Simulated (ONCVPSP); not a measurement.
**An ONCV potential for magnesium, from input to tests**

Do these settings give a usable potential? It is generated, then checked for transferability, scattering, ghosts and hardness.

Method: ONCVPSP 4.0.1.1 (patched build), PBE, scalar-relativistic.

**1. The atom and the settings**

The settings as typed:

* element: magnesium (Mg, Z = 12)
* type: optimised norm-conserving Vanderbilt (ONCV)
* frozen core: [He]
* valence charge: 10
* reference configuration: 2s2 2p6 3s2
* partial waves: 2s+3s: rc 1.25 bohr, ncon 4, nbas 9, qcut 12 1/bohr, 2 projectors; 2p: rc 0.60 bohr, ncon 5, nbas 9, qcut 14.4 1/bohr, 1 projector; d scattering state at 0.02 Ha: rc 1.35 bohr, ncon 3, nbas 7, qcut 8.4 1/bohr, 2 projectors, debl 2.2 Ha
* local potential: polynomial inside 0.50 bohr (lpopt 2, dvloc0 6 Ha)
* core correction: Teter function fitted to the true core (icmod 2), fcfact 0.6

The nodes and maxima of the atom's own shells, from an earlier all-electron run, set the scale for the radii.

All-electron outer shells of the reference configuration (PBE, scalar-relativistic, ld1.x):

```json
{"shell": "1s", "level (eV)": "-1259.65", "outermost node (bohr)": "–", "outermost maximum (bohr)": "0.09"}
{"shell": "2s", "level (eV)": "-79.85", "outermost node (bohr)": "0.18", "outermost maximum (bohr)": "0.54"}
{"shell": "2p", "level (eV)": "-46.61", "outermost node (bohr)": "–", "outermost maximum (bohr)": "0.48"}
{"shell": "3s", "level (eV)": "-4.70", "outermost node (bohr)": "0.90", "outermost maximum (bohr)": "2.56"}
{"shell": "3p", "level (eV)": "-1.33", "outermost node (bohr)": "0.96", "outermost maximum (bohr)": "3.46"}
```

**2. Generation**

The input, Mg.dat:

```
# ATOM AND REFERENCE CONFIGURATION
# atsym  z   nc   nv     iexc    psfile
  Mg 12.00    1    3        4      upf
#
#   n    l    f
    1    0    2.00
    2    0    2.00
    2    1    6.00
    3    0    2.00
#
# PSEUDOPOTENTIAL AND OPTIMIZATION
# lmax
    2
#
#   l,   rc,      ep,       ncon, nbas, qcut
    0    1.25    0.00    4    9   12.00
    1    0.60    0.00    5    9   14.40
    2    1.35    0.02    3    7    8.40
#
# LOCAL POTENTIAL
# lloc, lpopt,  rc(5),   dvloc0
    4    2    0.50    6.00
#
# VANDERBILT-KLEINMAN-BYLANDER PROJECTORs
# l, nproj, debl
    0    2    2.80
    1    1    2.90
    2    2    2.20
#
# MODEL CORE CHARGE
# icmod, fcfact, rcfact
    2    0.60    0.75
#
# LOG DERIVATIVE ANALYSIS
# epsh1, epsh2, depsh
   -4.00    5.00    0.02
#
# OUTPUT GRID
# rlmax, drl
    6.00    0.01
#
# TEST CONFIGURATIONS
# ncnf
    4
# nvcnf
#   n    l    f
    3
    2    0    2.00
    2    1    6.00
    3    0    1.00
#
    3
    2    0    2.00
    2    1    6.00
    3    0    0.00
#
    3
    2    0    2.00
    2    1    6.00
    3    0    1.50
#
    4
    2    0    2.00
    2    1    6.00
    3    0    1.00
    3    1    1.00
#
```

Launch:

```bash
$ oncvpsp.x < Mg.dat > Mg.out
```

What the program wrote to Mg.out (without the consistency checks and plot data):

```text
ONCVPSP  (Optimized Norm-Conservinng Vanderbilt PSeudopotential)
scalar-relativistic version 4.0.1.1, modified

#   n    l    f        energy (Ha)
    1    0    2.00    -4.6291303E+01
    2    0    2.00    -2.9342667E+00
    2    1    6.00    -1.7130252E+00
    3    0    2.00    -1.7292380E-01

Reference configufation results
  iterations    25
  all-electron total energy (Ha)   -2.00279817D+02

Begin loop to  construct optimized pseudo wave functions
and semi-local pseudopoentials for all angular momenta

Calculating optimized projector #   1

 for l=   0

    Fraction of norm inside rc  0.944482
    Optimizing pswf for qcut=  12.01 a_B^-1,  ecut=  72.17 Ha
    Residual kinetic energy error=  1.65D-09 Ha

    Energy error per electron        Cutoff
         Ha          eV             Ha
         0.01000     0.27211       15.74
         0.00100     0.02721       20.84
         0.00010     0.00272       25.57
         0.00001     0.00027       42.65

Calculating optimized projector #   2

 for l=   0

    Fraction of norm inside rc  0.030501
    Optimizing pswf for qcut=  12.01 a_B^-1,  ecut=  72.17 Ha
    Residual kinetic energy error=  1.96D-09 Ha

    Energy error per electron        Cutoff
         Ha          eV             Ha
         0.01000     0.27211        9.44
         0.00100     0.02721       14.69
         0.00010     0.00272       20.02
         0.00001     0.00027       42.49

Calculating optimized projector #   1

 for l=   1

    Fraction of norm inside rc  0.481147
    Optimizing pswf for qcut=  14.42 a_B^-1,  ecut= 103.94 Ha
    Residual kinetic energy error=  1.67D-02 Ha

    Energy error per electron        Cutoff
         Ha          eV             Ha
         0.01000     0.27211      116.53
         0.00100     0.02721      601.60
         0.00010     0.00272      724.45
         0.00001     0.00027      796.00

   Wellstate for l =  2  n =  3
     eigenvalue =   0.0200
     asymptotic potential =   0.5200
     half-point radius = 77.0206

   Wellstate for l =  2  n =  4
     eigenvalue =   2.2200
     asymptotic potential =   2.7200
     half-point radius =  2.9308

Calculating optimized projector #   1

 for l=   2

    Fraction of norm inside rc  0.000050
    Optimizing pswf for qcut=   8.40 a_B^-1,  ecut=  35.26 Ha
    Residual kinetic energy error=  1.13D-05 Ha

    Energy error per electron        Cutoff
         Ha          eV             Ha
         0.01000     0.27211        0.03
         0.00100     0.02721        0.34
         0.00010     0.00272        1.52
         0.00001     0.00027       53.44

Calculating optimized projector #   2

 for l=   2

    Fraction of norm inside rc  0.191170
    Optimizing pswf for qcut=   8.40 a_B^-1,  ecut=  35.26 Ha
    Residual kinetic energy error=  7.52D-05 Ha

    Energy error per electron        Cutoff
         Ha          eV             Ha
         0.01000     0.27211       18.10
         0.00100     0.02721       26.98
         0.00010     0.00272       34.40
         0.00001     0.00027       79.07

Construct Vanderbilt / Kleinmman-Bylander projectors

B matrix Hermiticity error, ll=   0
   1   2    1.5013E-04

  Orthonormal projector coefficients  5.8026E+00  2.2751E+00

B matrix Hermiticity error, ll=   2
   1   2    9.6138E-07

  Orthonormal projector coefficients -3.5334E+00 -1.8076E+00

Model core correction analysis
  based on d2Exc/dn_idn_j

d2excae - all-electron derivatives

   -6.949169D-02   -6.204723D-02   -2.745356D-03
   -6.204847D-02   -6.473495D-02   -3.115127D-03
   -2.744662D-03   -3.114430D-03   -3.726933D-02

d2excps - pseudofunction derivatives with no core correction

   -6.962033D-02   -6.583558D-02   -2.829459D-03
   -6.583705D-02   -6.719398D-02   -3.260598D-03
   -2.828593D-03   -3.259913D-03   -3.727424D-02

rms 2nd derivative error    1.967084E-03

amplitude prefactor, scale prefactor
    7.1373    1.3017

d2excps - pseudofunction derivatives with core correction

   -6.529344D-02   -6.509077D-02   -2.600258D-03
   -6.509088D-02   -6.733607D-02   -3.214015D-03
   -2.599519D-03   -3.213330D-03   -3.726219D-02

rms 2nd derivative error    2.185109E-03

Pseudoatom total energy  -63.618618

Diagnostic tests using Vanderbilt-Kleinman-Bylander pseudopotentials
  1 or more projectors used as specified by nproj input data

   l    rcore       rmatch      e in        delta e   norm test  slope test

   0   1.2551844   1.2932945  -2.9342667   0.0000041   1.0001268   1.0001160
   0   1.2551844   1.2932945  -0.1729238   0.0000026   1.0000294   1.0000239

   1   0.6013896   0.6196491  -1.7130252  -0.0000678   0.9999992   1.0000782

   2   1.3566920   1.3978841   0.0200000  -0.0000087   1.0000311   1.0000311
   2   1.3566920   1.3978841   2.2200000   0.0000621   1.0001089   1.0001089

 Testing for bound ghosts
   n   l    E NL Schr. Eq   E Basis Diag.   E Cutoff

   1   0       -2.934263       -2.934235    222.15
   2   0       -0.172921        0.038418    222.15

   2   1       -1.713093       -1.635512    833.52

 Testing for highly-localized positive-energy ghosts
       l    <radius>/rc     E Basis Diag.   E Cutoff

Test configuration 0

   n   l     f        eae           eps        diff
   1   0  2.0000  -46.29130288
   2   0  2.0000   -2.93426666   -2.93426256    4.10D-06
   2   1  6.0000   -1.71302518   -1.71309297   -6.78D-05
   3   0  2.0000   -0.17292380   -0.17292117    2.63D-06

    Total energies and differences
      AE_ref= -2.00279817D+02  AE_tst= -2.00279817D+02  dif=  0.00D+00
      PS_ref= -6.36186181D+01  PS_tst= -6.36186181D+01  dif= -2.06D-13
      PSP excitation error=  2.06D-13

Test configuration 1

   n   l     f        eae           eps        diff
   1   0  2.0000  -46.63013699
   2   0  2.0000   -3.26756754   -3.26781623   -2.49D-04
   2   1  6.0000   -2.04605563   -2.04628448   -2.29D-04
   3   0  1.0000   -0.41813532   -0.41814101   -5.69D-06

    Total energies and differences
      AE_ref= -2.00279817D+02  AE_tst= -1.99987287D+02  dif=  2.93D-01
      PS_ref= -6.36186181D+01  PS_tst= -6.33260815D+01  dif=  2.93D-01
      PSP excitation error= -6.87D-06

Test configuration 2

   n   l     f        eae           eps        diff
   1   0  2.0000  -47.04686345
   2   0  2.0000   -3.67376858   -3.67451169   -7.43D-04
   2   1  6.0000   -2.45137639   -2.45198580   -6.09D-04

    Total energies and differences
      AE_ref= -2.00279817D+02  AE_tst= -1.99435128D+02  dif=  8.45D-01
      PS_ref= -6.36186181D+01  PS_tst= -6.27738927D+01  dif=  8.45D-01
      PSP excitation error= -3.68D-05

Test configuration 3

   n   l     f        eae           eps        diff
   1   0  2.0000  -46.45005748
   2   0  2.0000   -3.09087706   -3.09097023   -9.32D-05
   2   1  6.0000   -1.86953323   -1.86966145   -1.28D-04
   3   0  1.5000   -0.29104377   -0.29104301    7.58D-07

    Total energies and differences
      AE_ref= -2.00279817D+02  AE_tst= -2.00164272D+02  dif=  1.16D-01
      PS_ref= -6.36186181D+01  PS_tst= -6.35030719D+01  dif=  1.16D-01
      PSP excitation error= -1.86D-06

Test configuration 4

   n   l     f        eae           eps        diff
   1   0  2.0000  -46.36912626
   2   0  2.0000   -3.01051320   -3.01088365   -3.70D-04
   2   1  6.0000   -1.78881336   -1.78936303   -5.50D-04
   3   0  1.0000   -0.20841368   -0.20848946   -7.58D-05
   3   1  1.0000   -0.07609841   -0.07606103    3.74D-05

    Total energies and differences
      AE_ref= -2.00279817D+02  AE_tst= -2.00151513D+02  dif=  1.28D-01
      PS_ref= -6.36186181D+01  PS_tst= -6.34902179D+01  dif=  1.28D-01
      PSP excitation error= -9.64D-05
```

It took 2.5 s on 1 thread of Intel Xeon 6975P-C, shared host.

Partial waves on a coarse radial grid (AE all-electron, PS pseudo):

```csv
r (bohr),2p AE,2p PS,2s AE,2s PS
0.068,0.1663,0.0914,-0.5590,0.2350
0.135,0.4537,0.3367,-0.2972,0.4563
0.202,0.7198,0.6418,0.1562,0.6576
0.270,0.9242,0.9198,0.5796,0.8335
0.338,1.0577,1.1094,0.8959,0.9745
0.405,1.1284,1.1690,1.0964,1.0757
0.473,1.1516,1.1598,1.2041,1.1393
0.540,1.1389,1.1391,1.2375,1.1648
0.608,1.1015,1.1015,1.2197,1.1571
0.675,1.0487,1.0487,1.1679,1.1217
0.742,0.9864,0.9864,1.0952,1.0649
0.810,0.9180,0.9180,1.0096,0.9921
0.878,0.8479,0.8479,0.9192,0.9102
0.945,0.7793,0.7793,0.8300,0.8260
1.013,0.7119,0.7119,0.7424,0.7409
1.080,0.6486,0.6486,0.6611,0.6606
1.148,0.5881,0.5881,0.5845,0.5844
1.215,0.5325,0.5325,0.5155,0.5154
1.283,0.4803,0.4803,0.4521,0.4521
1.350,0.4330,0.4330,0.3960,0.3960
1.418,0.3890,0.3890,0.3453,0.3452
1.485,0.3495,0.3495,0.3009,0.3009
1.553,0.3131,0.3131,0.2612,0.2611
1.620,0.2806,0.2806,0.2267,0.2267
1.688,0.2508,0.2508,0.1961,0.1961
1.755,0.2243,0.2243,0.1697,0.1697
```

Densities times 4π (e/bohr³); a dash where the program caps the true core:

```csv
r (bohr),pseudo valence,true core,model core
0.068,35.91,–,506.9
0.202,82.81,115.9,107.2
0.338,82.05,5.48,2.049
0.473,48.12,0.2824,0.01248
0.608,27.14,0.01544,0.0005705
0.742,14.78,0.0008923,5.37e-05
0.878,7.747,5.059e-05,0
1.013,4.048,3.042e-06,0
1.148,2.145,2e-07,0
1.283,1.179,0,0
1.418,0.6901,0,0
1.553,0.4405,0,0
1.688,0.3102,0,0
```

**3. The configuration tests of the same run**

The tests as a table, with energies relative to 2s2 2p6 3s2.

| valence configuration | charge | ΔE all-electron (eV) | error AE − PS (meV) |
| --- | --- | --- | --- |
| 2s2 2p6 3s1 | +1 | 7.960 | -0.2 |
| 2s2 2p6 3s0 | +2 | 22.985 | -1.0 |
| 2s2 2p6 3s1.5 | +0.5 | 3.144 | -0.1 |
| 2s2 2p6 3s1 3p1 | 0 | 3.491 | -2.6 |

**4. Scattering by logarithmic derivatives**

Taken from the files of the generation run. The phase is arctan(r·R′/R) of the radial function R, unwrapped, with energies in Ha. A pole is an energy at which the radial function vanishes at the test radius. The pseudo phase is shifted by a multiple of π to meet the all-electron one at the reference energy. Levels narrower than the energy grid can be missing from the poles. The last column is the largest difference on the grid between −0.5 and +0.5 Ha.

```tsv
channel	radius (bohr)	reference (Ha)	poles AE	poles PS	window around the reference with phases within 0.05 rad (Ha)	largest difference near zero (rad)
s	1.27	-0.17	-2.42	-2.42	the whole range	0.000
p	0.61	-1.71	none	none	the whole range	0.001
d	1.37	0.02	none	none	the whole range	0.000
```

Phases (rad) along the scan:

```csv
E (Ha),p AE,p PS,d AE,d PS
-3.98,-0.435,-0.433,1.262,1.262
-3.50,-0.564,-0.562,1.241,1.241
-3.02,-0.682,-0.681,1.215,1.215
-2.54,-0.788,-0.788,1.183,1.183
-2.06,-0.883,-0.883,1.143,1.143
-1.58,-0.967,-0.967,1.090,1.090
-1.10,-1.040,-1.040,1.018,1.018
-0.62,-1.105,-1.104,0.915,0.915
-0.14,-1.162,-1.161,0.757,0.757
0.34,-1.212,-1.211,0.504,0.504
0.82,-1.257,-1.256,0.103,0.103
1.30,-1.298,-1.296,-0.394,-0.394
1.78,-1.334,-1.331,-0.804,-0.804
2.26,-1.367,-1.364,-1.066,-1.066
2.74,-1.398,-1.394,-1.231,-1.231
3.22,-1.426,-1.421,-1.341,-1.341
3.70,-1.452,-1.446,-1.420,-1.420
4.18,-1.476,-1.469,-1.482,-1.482
4.66,-1.498,-1.491,-1.534,-1.534
```

**5. Convergence and ghost test**

Read off the output, the cutoffs (Ha) at which the residual kinetic energy of the hardest occupied pseudo-wave falls to 1 and 0.1 mHa per electron: 602 Ha and 724 Ha.

The program's own ghost test: no bound ghost flagged; no localised positive-energy state flagged.

Cutoff (Ha) at which the first wave of each channel reaches a given error (Ha per electron):

```csv
error,s,p,d
1.0e-02,15.7,116.5,0.0
3.2e-03,18.4,337.3,0.1
1.0e-03,20.8,601.6,0.3
3.2e-04,23.0,675.0,0.7
1.0e-04,25.6,724.4,1.5
3.2e-05,34.1,762.7,4.6
1.0e-05,42.6,796.0,53.4
```

**6. What came out**

| quantity | value |
| --- | --- |
| cutoffs for 1 and 0.1 mHa per electron, occupied waves | 602 Ha and 724 Ha |
| bound ghosts | none found |
| GHOST(+) flags | none at low energy |
| largest test error (AE − PS) | -2.6 meV, for 2s2 2p6 3s1 3p1 |
| largest phase difference near zero energy, channels read | 0.001 rad |
| rms error of d²Exc/dn², without and with the model core | 1.97 and 2.19 mHa |

What this shows: The worst unpolarised test, 2s2 2p6 3s1 3p1, is off by 2.6 meV on 3.5 eV; by total energies transferability rates as very good. By its cutoff, 602 Ha for the looser tolerance, it is very hard. At the looser tolerance the 2p wave is the slowest; 2s needs 21 Ha. It is free of bound ghosts as far as tested. Near zero energy the phases of the channels with partial waves agree within 0.001 rad. All of this concerns the isolated atom, not yet a solid.
